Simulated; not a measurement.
# YAlC6N6: from a guess to a relaxed structure, part 3 of 3

The task: take a trial cell of YAlC6N6 to zero force and stress.

DFT PBE, scalar-relativistic, plane waves, PAW. Earlier steps stand in the parts before.

### 4 Final relaxation

The end of the coarse run is made exact in the group found at a tolerance of 0.06 Å and reduced to its primitive cell.

Input file input.yaml:

```yaml
crystal:
  lattice:
    - [0.0, 5.6217696362, 5.6217696362]
    - [5.6217696362, 0.0, 5.6217696362]
    - [5.6217696362, 5.6217696362, 0.0]
  atoms:
    - { symbol: "Y", position: [0.5, 0.5, 0.5] }
    - { symbol: Al, position: [0.0, 0.0, 0.0] }
    - { symbol: C, position: [0.8140850406, 0.1859149594, 0.1859149594] }
    - { symbol: C, position: [0.1859149594, 0.8140850406, 0.1859149594] }
    - { symbol: C, position: [0.1859149594, 0.1859149594, 0.8140850406] }
    - { symbol: C, position: [0.1859149594, 0.8140850406, 0.8140850406] }
    - { symbol: C, position: [0.8140850406, 0.1859149594, 0.8140850406] }
    - { symbol: C, position: [0.8140850406, 0.8140850406, 0.1859149594] }
    - { symbol: "N", position: [0.7103649237, 0.2896350763, 0.2896350763] }
    - { symbol: "N", position: [0.2896350763, 0.7103649237, 0.2896350763] }
    - { symbol: "N", position: [0.2896350763, 0.2896350763, 0.7103649237] }
    - { symbol: "N", position: [0.2896350763, 0.7103649237, 0.7103649237] }
    - { symbol: "N", position: [0.7103649237, 0.2896350763, 0.7103649237] }
    - { symbol: "N", position: [0.7103649237, 0.7103649237, 0.2896350763] }
basis:
  ecutwfc: 420
kpoints:
  mp_grid: { grid: [4, 4, 4] }
hamiltonian:
  xc: pbe
scf:
  occupations: { method: gaussian, width: 0.02 }
output:
  forces: true
  stress: true
  eigenvalues: true
  write_density: true
  write_potential: true
  elf: true
  volumetric_format: npy
relax:
  adjacent_minimum: "off"
  f_tol: 0.01
  max_steps: 80
  cell: { stress_tol: 0.05 }
```

Launch:

```console
$ dft run input.yaml --threads 1 --pin off --max-ram 2560MiB --backend cpu --events-out ev --progress --plain --runs-dir out
```

Output:

```text
Warning: RAYON_NUM_THREADS=1 ignored (pool sized by the plan → 1); use --threads N
[... 11 set-up lines as earlier in the session ...]
Crystal: 14 atoms, lattice volume = 355.344 Å³
Basis set: ecut = 420 eV, 6879 PW (Γ), exchange–correlation on 108×108×108 points (8 copies of the dense FFT grid, shifted against one another)
Bands: 48, of which v1, the nominal top of the filled ones, is band 34 counted from 1 (33 counted from 0)
[... 1 set-up line as earlier in the session ...]
Space group: Fm-3m (ITA 225), of the structure as read, at distance tolerance 7.1e-5 Å
k-points: 8 of 64
[... 12 set-up lines as earlier in the session ...]
SCF iter   1: F=—  HF=-8197.150987 eV  |F-HF|=—  |Δ(HF+E_count)|=         —  Δρ=4.18e-3  dr2=7.82e-2  ethr=1.77e-3  ⟨swp⟩=7.2  Hψ=1744  notcnv=0  defer=1
preconditioner: auto → Resta (q_TF=auto, 2.071 Å⁻¹)  ε∞=2.5  [insulator: Δε(μ)=4.562 eV  Ē_g=12.858 eV  σ=0.020 eV  W_gap=1.00  n_scr=58 (ndim 8)  ℏωp=16.0 eV  f_vac=0.382  D(μ)=0.00/eV (n_scr^D=0)  ε∞_Penn≈2.5  vacuum switching on, ρ_ref=1.2e-2 e/Å³]
SCF iter   2: F=—  HF=-8197.182393 eV  |F-HF|=—  |Δ(HF+E_count)|=   3.14e-2  Δρ=2.67e-3  dr2=4.17e-2  ethr=1.15e-4  ⟨swp⟩=2.0  Hψ=729  notcnv=0  defer=67
SCF iter   3: F=—  HF=-8197.183514 eV  |F-HF|=—  |Δ(HF+E_count)|=   1.12e-3  Δρ=1.05e-3  dr2=5.12e-3  ethr=6.14e-5  ⟨swp⟩=2.0  Hψ=498  notcnv=0  defer=67
SCF iter   4: F=—  HF=-8197.190834 eV  |F-HF|=—  |Δ(HF+E_count)|=   7.32e-3  Δρ=2.69e-4  dr2=3.58e-4  ethr=7.52e-6  ⟨swp⟩=2.1  Hψ=551  notcnv=0  defer=67
SCF iter   5: F=—  HF=-8197.191143 eV  |F-HF|=—  |Δ(HF+E_count)|=   3.10e-4  Δρ=6.79e-5  dr2=1.80e-5  ethr=5.26e-7  ⟨swp⟩=2.1  Hψ=581  notcnv=0  defer=67
SCF iter   6: F=—  HF=-8197.191076 eV  |F-HF|=—  |Δ(HF+E_count)|=   6.70e-5  Δρ=1.30e-5  dr2=4.95e-7  ethr=2.65e-8  ⟨swp⟩=2.0  Hψ=499  notcnv=0  defer=67
SCF iter   7: F=-8197.191077 eV  HF=-8197.191077 eV  |F-HF|=6.86e-9  |Δ(HF+E_count)|=   4.10e-7  Δρ=2.03e-6  dr2=1.02e-8  ethr=1.47e-10  ⟨swp⟩=17.5  Hψ=3176  notcnv=0
SCF 1 converged in 7 iterations: F = -8197.191077 eV  dr2 = 1.02e-8
relax step   1: F+E_penalty+E_count = -8197.19107672 eV  Δ(F+E_penalty+E_count) = +0.000e0 eV  max|allowed force component| = 2.637e-2 eV/Å  Δτ_max = 0.0000 Å  P = +0.143 GPa  Ω = 355.344 Å³  (7 SCF iters, dr2 threshold 1.00e-7 eV, accepted)
Crystal: 14 atoms, lattice volume = 357.018 Å³
[... 2 set-up lines as earlier in the session ...]
iter 1 solved again at ethr=5.58e-6 eV; its pass at ethr=3.10e-3 eV (dr2=3.80e-3 eV) is discarded
SCF iter   1: F=—  HF=-8197.189720 eV  |F-HF|=—  |Δ(HF+E_count)|=         —  Δρ=9.84e-4  dr2=3.32e-3  ethr=5.58e-6  ⟨swp⟩=2.8  Hψ=1139  notcnv=0
preconditioner: auto → Resta (q_TF=auto, 2.069 Å⁻¹)  ε∞=2.6  [insulator: Δε(μ)=4.533 eV  Ē_g=12.822 eV  σ=0.020 eV  W_gap=1.00  n_scr=58 (ndim 8)  ℏωp=16.0 eV  f_vac=0.387  D(μ)=0.00/eV (n_scr^D=0)  ε∞_Penn≈2.6  vacuum switching on, ρ_ref=1.2e-2 e/Å³]
SCF iter   2: F=—  HF=-8197.189198 eV  |F-HF|=—  |Δ(HF+E_count)|=   5.22e-4  Δρ=6.08e-4  dr2=1.49e-3  ethr=4.88e-6  ⟨swp⟩=2.1  Hψ=637  notcnv=0
SCF iter   3: F=—  HF=-8197.188952 eV  |F-HF|=—  |Δ(HF+E_count)|=   2.46e-4  Δρ=2.80e-4  dr2=2.13e-4  ethr=2.19e-6  ⟨swp⟩=2.9  Hψ=631  notcnv=0
SCF iter   4: F=—  HF=-8197.188891 eV  |F-HF|=—  |Δ(HF+E_count)|=   6.14e-5  Δρ=6.07e-5  dr2=1.27e-5  ethr=3.14e-7  ⟨swp⟩=2.9  Hψ=660  notcnv=0
SCF iter   5: F=—  HF=-8197.188800 eV  |F-HF|=—  |Δ(HF+E_count)|=   9.13e-5  Δρ=1.09e-5  dr2=5.98e-7  ethr=1.87e-8  ⟨swp⟩=2.9  Hψ=698  notcnv=0
SCF iter   6: F=-8197.188800 eV  HF=-8197.188800 eV  |F-HF|=6.33e-9  |Δ(HF+E_count)|=   6.67e-8  Δρ=2.96e-6  dr2=2.98e-8  ethr=7.51e-11  ⟨swp⟩=11.9  Hψ=3116  notcnv=0
SCF 2 converged in 6 iterations: F = -8197.188800 eV  dr2 = 2.98e-8
relax step   2: F+E_penalty+E_count = -8197.18879971 eV  Δ(F+E_penalty+E_count) = +2.277e-3 eV  max|allowed force component| = 3.189e-2 eV/Å  Δτ_max = 0.0037 Å  P = -0.047 GPa  Ω = 357.018 Å³  energy of the carried Pulay correction = -2.564e-3 eV  (6 SCF iters, dr2 threshold 5.10e-8 eV, accepted)
Crystal: 14 atoms, lattice volume = 356.577 Å³
iter 1 solved again at ethr=2.36e-6 eV; its pass at ethr=3.10e-3 eV (dr2=1.60e-3 eV) is discarded
SCF iter   1: F=—  HF=-8197.190169 eV  |F-HF|=—  |Δ(HF+E_count)|=         —  Δρ=6.65e-4  dr2=1.27e-3  ethr=2.36e-6  ⟨swp⟩=2.0  Hψ=1110  notcnv=0
preconditioner: auto → Resta (q_TF=auto, 2.070 Å⁻¹)  ε∞=2.6  [insulator: Δε(μ)=4.523 eV  Ē_g=12.831 eV  σ=0.020 eV  W_gap=1.00  n_scr=58 (ndim 8)  ℏωp=16.0 eV  f_vac=0.385  D(μ)=0.00/eV (n_scr^D=0)  ε∞_Penn≈2.6  vacuum switching on, ρ_ref=1.2e-2 e/Å³]
SCF iter   2: F=—  HF=-8197.190022 eV  |F-HF|=—  |Δ(HF+E_count)|=   1.48e-4  Δρ=4.01e-4  dr2=5.80e-4  ethr=1.87e-6  ⟨swp⟩=2.0  Hψ=619  notcnv=0
SCF iter   3: F=—  HF=-8197.189934 eV  |F-HF|=—  |Δ(HF+E_count)|=   8.80e-5  Δρ=2.02e-4  dr2=5.49e-5  ethr=8.53e-7  ⟨swp⟩=3.0  Hψ=654  notcnv=0
SCF iter   4: F=—  HF=-8197.189834 eV  |F-HF|=—  |Δ(HF+E_count)|=   1.00e-4  Δρ=2.73e-5  dr2=1.29e-6  ethr=8.07e-8  ⟨swp⟩=3.0  Hψ=664  notcnv=0
SCF iter   5: F=—  HF=-8197.189834 eV  |F-HF|=—  |Δ(HF+E_count)|=   4.54e-9  Δρ=4.27e-6  dr2=6.70e-8  ethr=1.90e-9  ⟨swp⟩=2.0  Hψ=630  notcnv=0
SCF iter   6: F=-8197.189834 eV  HF=-8197.189834 eV  |F-HF|=2.86e-10  |Δ(HF+E_count)|=   5.84e-9  Δρ=7.36e-7  dr2=2.80e-9  ethr=9.35e-11  ⟨swp⟩=12.8  Hψ=2699  notcnv=0
SCF 3 converged in 6 iterations: F = -8197.189834 eV  dr2 = 2.80e-9
relax step   3: F+E_penalty+E_count = -8197.18983366 eV  Δ(F+E_penalty+E_count) = -1.034e-3 eV  max|allowed force component| = 2.746e-4 eV/Å  Δτ_max = 0.0024 Å  P = -0.000 GPa  Ω = 356.577 Å³  energy of the carried Pulay correction = -1.889e-3 eV  (6 SCF iters, dr2 threshold 6.36e-8 eV, accepted)
Initial wavefunctions: pseudopotential atomic-orbital guess (no wavefunctions were taken with the density)
iter 1 solved again at ethr=1.11e-7 eV; its pass at ethr=3.10e-3 eV (dr2=7.55e-5 eV) is discarded
SCF iter   1: F=—  HF=-8197.192617 eV  |F-HF|=—  |Δ(HF+E_count)|=         —  Δρ=2.02e-5  dr2=2.12e-7  ethr=1.11e-7  ⟨swp⟩=4.5  Hψ=3137  notcnv=0
preconditioner: auto → Resta (q_TF=auto, 2.070 Å⁻¹)  ε∞=2.6  [insulator: Δε(μ)=4.529 eV  Ē_g=12.828 eV  σ=0.020 eV  W_gap=1.00  n_scr=58 (ndim 8)  ℏωp=16.0 eV  f_vac=0.385  D(μ)=0.00/eV (n_scr^D=0)  ε∞_Penn≈2.6  vacuum switching on, ρ_ref=1.2e-2 e/Å³]
SCF iter   2: F=—  HF=-8197.192549 eV  |F-HF|=—  |Δ(HF+E_count)|=   6.87e-5  Δρ=1.01e-5  dr2=5.24e-8  ethr=3.11e-10  ⟨swp⟩=2.2  Hψ=660  notcnv=0
SCF iter   3: F=—  HF=-8197.192549 eV  |F-HF|=—  |Δ(HF+E_count)|=   7.84e-7  Δρ=3.84e-6  dr2=5.34e-8  ethr=7.70e-11  ⟨swp⟩=2.0  Hψ=709  notcnv=0
SCF iter   4: F=—  HF=-8197.192549 eV  |F-HF|=—  |Δ(HF+E_count)|=   1.99e-7  Δρ=1.16e-6  dr2=1.95e-9  ethr=7.70e-11  ⟨swp⟩=2.8  Hψ=660  notcnv=0
SCF iter   5: F=-8197.192549 eV  HF=-8197.192549 eV  |F-HF|=3.64e-11  |Δ(HF+E_count)|=  3.66e-10  Δρ=1.74e-7  dr2=3.48e-11  ethr=1.00e-12  ⟨swp⟩=6.8  Hψ=2241  notcnv=0
SCF 4 converged in 5 iterations: F = -8197.192549 eV  dr2 = 3.48e-11
relax step   4: F+E_penalty+E_count = -8197.19254949 eV  Δ(F+E_penalty+E_count) = -2.716e-3 eV  max|allowed force component| = 2.604e-4 eV/Å  Δτ_max = 0.0000 Å  P = +0.009 GPa  Ω = 356.577 Å³  stress off target by 9.14e-3 GPa  SCF on the basis re-selected at this cell (its energy is not comparable with the rows above)  (5 SCF iters)
basis re-selected at this cell: Δ(F+E_penalty+E_count) = -2.716e-3 eV, ΔP = +0.009 GPa vs the last step (what re-selecting the basis moved, of the pressure what is left beyond the Pulay correction that the steps carried, after the strain that the cell walked since its last selection, with what the two solves' SCF thresholds leave and, on support functions, any second-order correction that the steps lacked; it is no measure of the basis error at this ecutwfc). This SCF's stress stands 9.14e-3 GPa from its target on what of the cell is left free (relax.cell.stress_tol is 5.00e-2 GPa) and its largest allowed force component is 2.60e-4 eV/Å (relax.f_tol is 1.00e-2 eV/Å): within both
WARN: The output density's exchange-correlation potential varies sharply where the density is thin. Do not read a vacuum level from v_tot or v_xc, or from such a field of the output density. On a cell that repeats whose density bears no net charge and no dipole along the vacuum's axis use v_es (v_loc + v_h of the components); under efield.dipole_correction with no amplitude use v_es + v_field, which holds any external_charges[].barrier, or the levels of the report's work_function block, which leave it out; under a non-zero efield.amplitude the vacuum is tilted and has no level; on a cell that repeats and bears such a dipole with no correction it is tilted too, and efield.dipole_correction with no amplitude gives each side of its ramp a level where efield: is served; in a cell that repeats whose density bears a net charge (total_charge, or a fill off its count) it is curved and has none; of a slab under crystal.periodic whose density bears no net charge use v_es, which has a level on each side, short of where the two are joined; of another it falls or rises all the way out and has none; of a slab beside external_charges read slab_vacuum_level instead, which it has where they leave it neutral. The grid or the basis barely resolves most such structure, and the values can differ between equally converged runs; as a rule a tighter scf.convergence.dr2_threshold does not remove it. Where the density itself ripples (under the LDA too) a higher basis.ecutwfc lessens it. The files hold the spikes' plane waves up to the density's cutoff. Files: v_tot_of_output_density and the like, and their columns of v_z.tsv (output.write_potential); v_xc_of_output_density and the like, and their columns of v_comp_z.tsv (output.write_potential_components). Measured: with its Gaussian average of σ = 0.25 Å subtracted twice, the exchange-correlation potential is over 0.1 eV at 1876 of the grid points where the equally averaged density (valence and model cores) is under 1e-3 e/Å³, and 1.20 eV at the most among them, at an averaged density of 9.3e-4 e/Å³. The input density's (outcome.potential() and, of a run that writes arrays, v_tot and v_xc) is over 0.1 eV, so measured, at 1876 points of its own thin density, 1.20 eV at the most. See output.write_potential in the manual, Limitations
SCF converged after 5 iterations
Free energy (F): -8197.192549 eV
Harris-Foulkes:  -8197.192549 eV  (|F-HF|=3.64e-11)
Internal energy: -8197.192549 eV  (E = F + TS)
E sigma→0 (E₀):  -8197.192549 eV
Fermi energy:    -0.858857 eV
--- Per-component energies (eV) ---
  E_band       = -680.813245
  E_kinetic    = 1610.156784
  E_local      = -5593.768032  (includes V_loc(G=0)·N_el)
  E_nonlocal   = 513.192892
  E_hartree    = 2008.893795
  E_xc         = -843.710609
  E_vxc        = -1016.976137  (∫ρ·V_xc dr)
  E_paw        = -4651.581064  (= ΣΔE_a)
  E_vpaw       = -211.207040  (= ΣTr[D̂ρ^β])
  E_aug_tail   = 0.000624  (compensation charges beyond the density's cutoff)
  E_ewald      = -1240.376940
  E_smearing   = -0.000000  (= −TS)
  E_closure    = -0.000000  (closes the sum)
  Σ components = -8197.192549   (vs F -8197.192549, Δ=0.00e0)
--- Forces (eV/Å), atoms counted from 1 ---
  atom   1  Y      0.00000000    -0.00000000     0.00000000
  atom   2  Al    -0.00000000     0.00000000    -0.00000000
  atom   3  C      0.00008142     0.00000000     0.00000000
  atom   4  C     -0.00000000     0.00008142    -0.00000000
  atom   5  C      0.00000000    -0.00000000     0.00008142
  atom   6  C     -0.00008142     0.00000000     0.00000000
  atom   7  C      0.00000000    -0.00008142     0.00000000
  atom   8  C      0.00000000    -0.00000000    -0.00008142
  atom   9  N      0.00026036    -0.00000000     0.00000000
  atom  10  N      0.00000000     0.00026036    -0.00000000
  atom  11  N      0.00000000     0.00000000     0.00026036
  atom  12  N     -0.00026036     0.00000000    -0.00000000
  atom  13  N     -0.00000000    -0.00026036     0.00000000
  atom  14  N      0.00000000     0.00000000    -0.00026036
  max |Σ_I F_I| component: 1.62e-17 eV/Å
--- Stress (GPa, compression-positive) ---
        0.009137      -0.000000      -0.000000
       -0.000000       0.009137      -0.000000
       -0.000000      -0.000000       0.009137
  P = ⅓ Tr σ = 0.0091 GPa (0.091 kbar)
--- Band table (eV; the first three rows and the last of 8) ---
  k-point 0: bands = ["-42.8154", "-22.8631", "-22.8631", "-22.8631", "-18.1010", "-17.9754", "-17.9754", "-17.9426", "-17.9426", "-17.9426", "-9.3674", "-7.0840", "-7.0840", "-7.0840", "-7.0169", "-7.0169", "-6.5182", "-4.7462", "-4.7462", "-4.7462", "-4.7391", "-4.7391", "-4.7391", "-4.0023", "-4.0023", "-4.0023", "-3.8724", "-3.8724", "-3.8724", "-3.6594", "-3.6594", "-3.6594", "-3.3640", "-3.3640", "1.4055", "1.4055", "1.4055", "3.7900", "3.7955", "3.7955", "3.7955", "4.5260", "4.5260", "4.5260", "4.9401", "4.9401", "4.9401", "5.8060"]
  k-point 1: bands = ["-42.8154", "-22.8632", "-22.8631", "-22.8631", "-18.0808", "-17.9893", "-17.9893", "-17.9639", "-17.9287", "-17.9287", "-9.3064", "-7.4543", "-7.3349", "-7.3349", "-6.6536", "-6.6536", "-6.0550", "-5.0105", "-4.9984", "-4.9984", "-4.6320", "-4.6320", "-4.5664", "-4.1101", "-4.1101", "-3.9660", "-3.9561", "-3.8992", "-3.8992", "-3.7125", "-3.6436", "-3.6436", "-3.2364", "-3.2364", "1.6541", "1.6905", "1.6905", "3.2356", "3.4681", "3.4681", "4.0834", "4.1709", "4.1709", "4.6623", "5.2113", "5.4895", "5.4895", "5.5798"]
  k-point 2: bands = ["-42.8154", "-22.8632", "-22.8631", "-22.8631", "-18.0468", "-17.9988", "-17.9985", "-17.9985", "-17.9194", "-17.9194", "-9.2363", "-7.6947", "-7.4344", "-7.4344", "-6.4019", "-6.4019", "-5.4779", "-5.4354", "-5.2507", "-5.2507", "-4.4593", "-4.4471", "-4.4471", "-4.3275", "-4.3275", "-4.0849", "-3.8927", "-3.8927", "-3.8567", "-3.8187", "-3.6506", "-3.6506", "-3.1252", "-3.1252", "2.1570", "2.2615", "2.2615", "2.5416", "2.7023", "2.7023", "4.3740", "4.3740", "4.7020", "4.8610", "5.0221", "5.0966", "5.0966", "5.4432"]
  k-point 7: bands = ["-42.8154", "-22.8632", "-22.8632", "-22.8632", "-18.0414", "-18.0341", "-17.9879", "-17.9434", "-17.9434", "-17.9315", "-9.2843", "-7.5784", "-7.1938", "-7.0416", "-7.0416", "-6.7207", "-5.8306", "-5.2924", "-5.0162", "-5.0162", "-4.5154", "-4.5154", "-4.2840", "-4.2161", "-4.1471", "-4.1471", "-4.0950", "-3.8514", "-3.8514", "-3.7480", "-3.5953", "-3.5953", "-3.3958", "-3.1964", "1.9308", "1.9308", "2.6045", "2.9918", "3.2846", "3.2846", "4.0019", "4.0539", "4.0539", "4.2015", "5.1277", "5.1277", "5.3349", "5.3349"]
--- Relaxed structure (3 steps of the walk, 3 accepted, 1 SCFs on fresh bases) ---
  F+E_penalty+E_count = -8197.19254949 eV   max|allowed force component| = 2.604e-4 eV/Å   (the final SCF, on the basis selected at the relaxed cell)
  cell:  # Å, volume = 356.5766 Å³
    - [3.0651847385387534e-35, 5.628261556624435, 5.628261556624435]
    - [5.628261556624435, -3.2144632160649906e-35, 5.628261556624435]
    - [5.628261556624435, 5.628261556624435, -7.861999816381867e-36]
  atoms:
    - { symbol: Y, position: [0.5, 0.5, 0.5] }
    - { symbol: Al, position: [-2.204089241130565e-20, 2.204089241130565e-20, -1.1020446205652865e-20] }
    - { symbol: C, position: [0.8140812793856528, 0.18591872061434722, 0.18591872061434722] }
    - { symbol: C, position: [0.18591872061434722, 0.8140812793856528, 0.18591872061434722] }
    - { symbol: C, position: [0.18591872061434722, 0.18591872061434722, 0.8140812793856528] }
    - { symbol: C, position: [0.18591872061434722, 0.8140812793856528, 0.8140812793856527] }
    - { symbol: C, position: [0.8140812793856528, 0.18591872061434722, 0.8140812793856527] }
    - { symbol: C, position: [0.8140812793856528, 0.8140812793856528, 0.18591872061434722] }
    - { symbol: N, position: [0.710475706316117, 0.289524293683883, 0.289524293683883] }
    - { symbol: N, position: [0.289524293683883, 0.710475706316117, 0.289524293683883] }
    - { symbol: N, position: [0.289524293683883, 0.289524293683883, 0.710475706316117] }
    - { symbol: N, position: [0.289524293683883, 0.710475706316117, 0.7104757063161169] }
    - { symbol: N, position: [0.710475706316117, 0.289524293683883, 0.7104757063161169] }
    - { symbol: N, position: [0.710475706316117, 0.710475706316117, 0.289524293683883] }
```

Run time: 21 s. Hardware: 1 thread of INTEL XEON PLATINUM 8581C at 2.30GHz (Emerald Rapids), shared host; peak memory 0.68 GiB.

The steps of the relaxation:

```csv
step,E - E(step 1) (eV/cell),largest force component (eV/Å),pressure (GPa),volume (Å³)
1,0.0000,0.0264,0.14,355.34
2,0.0023,0.0319,-0.05,357.02
3,0.0012,0.0003,0.00,356.58
4,-0.0015,0.0003,0.01,356.58
```

Step 1 is the start. Step 4 repeats the geometry before it on a plane-wave basis chosen anew for that cell, so its energy need not be comparable with the rows above.

|  | before | after | change |
| --- | --- | --- | --- |
| a (Å) | 7.950 | 7.960 | +0.1 % |
| b (Å) | 7.950 | 7.960 | +0.1 % |
| c (Å) | 7.950 | 7.960 | +0.1 % |
| volume (Å³/atom) | 25.38 | 25.47 | +0.3 % |
| shortest distance (Å) | 1.166 | 1.166 | 0.0 % |
| space group (0.01 Å) | Fm-3m | Fm-3m | same |

Forces and stress were held to the start's 48 operations: a distortion of lower symmetry was not tested.

Density in a lattice plane of the grid's cell (edges 7.96 and 7.96 Å, at 0.186 of the third edge), which holds C.

Ten even steps from '0' (0.00 e/Å³) to '9' (2.20 e/Å³):
```
011100000000000001111000
013432100000000012343100
014776420000000014677410
002578963100000025897631
000136885210000014787521
000012344310000002343210
000000011110000000111100
000000000000000000000000
000000000000000000000000
000000000000000000000000
000000000000000000000000
000000000000000012100000
000000000000000024421000
000000000000000025862000
000000000000000014896200
000000000000000002587410
000000000000000001368620
000000000000000000125531
000000000000000000001211
000000000000000000000000
```
Columns run along the first of these edges and rows up along the second, over one cell in 24 and 20 even steps from the bottom left corner. Atoms in the plane (fractional): C at (0.81, 0.19), C at (0.19, 0.81), C at (0.81, 0.81).

ELF in the same plane.

Ten even steps from '0' (0.00) to '9' (0.94):
```
378865321000012457886211
499976653100023566799941
289834776420014677527993
149831787651004678831796
215875788774002677886587
301466788776200467788766
200034567776300046777654
100001344554200001455443
100000012221000000011221
000000000000001332000000
000000000000013666520000
000000000000014677764100
000000000000024678876420
000000000000013578887641
100000000000002467777753
200000000000000256511664
300000000000000036864686
300000000000000003799997
200000000000000000158996
113321100000001233211342
```
Columns run along the first of these edges and rows up along the second, over one cell in 24 and 20 even steps from the bottom left corner. Atoms in the plane (fractional): C at (0.81, 0.19), C at (0.19, 0.81), C at (0.81, 0.81).

Both are smooth fields of the valence electrons: close to the nuclei they are not physical.

The highest ELF values outside the cores: 0.98 on the C–Al line, 0.8 Å from C; 0.93 in the shell around N, 0.7 Å from N; 0.87 between the atoms, 0.7 Å from C.

### 5 What came out

What follows sums up all 3 parts. Changes of volume or cell count from the first structure of part 1.

```
                                                              quantity                                                                         value
                                symmetry at the end (tolerance 0.02 Å)                                                   space group Fm-3m (No. 225)
                                                     conventional cell  a = 11.257 Å, b = 11.257 Å, c = 11.257 Å, α = 90.00°, β = 90.00°, γ = 90.00°
                                                                volume                                                                 25.47 Å³/atom
energy over the elements (uncorrected; H, N, O, F and Cl as molecules)                                                                 -0.09 eV/atom
                                                       gap on the mesh                                                                       4.53 eV
```

The space group Fm-3m (No. 225) is kept, and the volume per atom grows by 22.9 % from the first guess. It lies below the elements, which doesn't yet make it stable: competing phases were not computed in this session. No finished test with a distortion of lower symmetry is shown, so the end may be a saddle point.
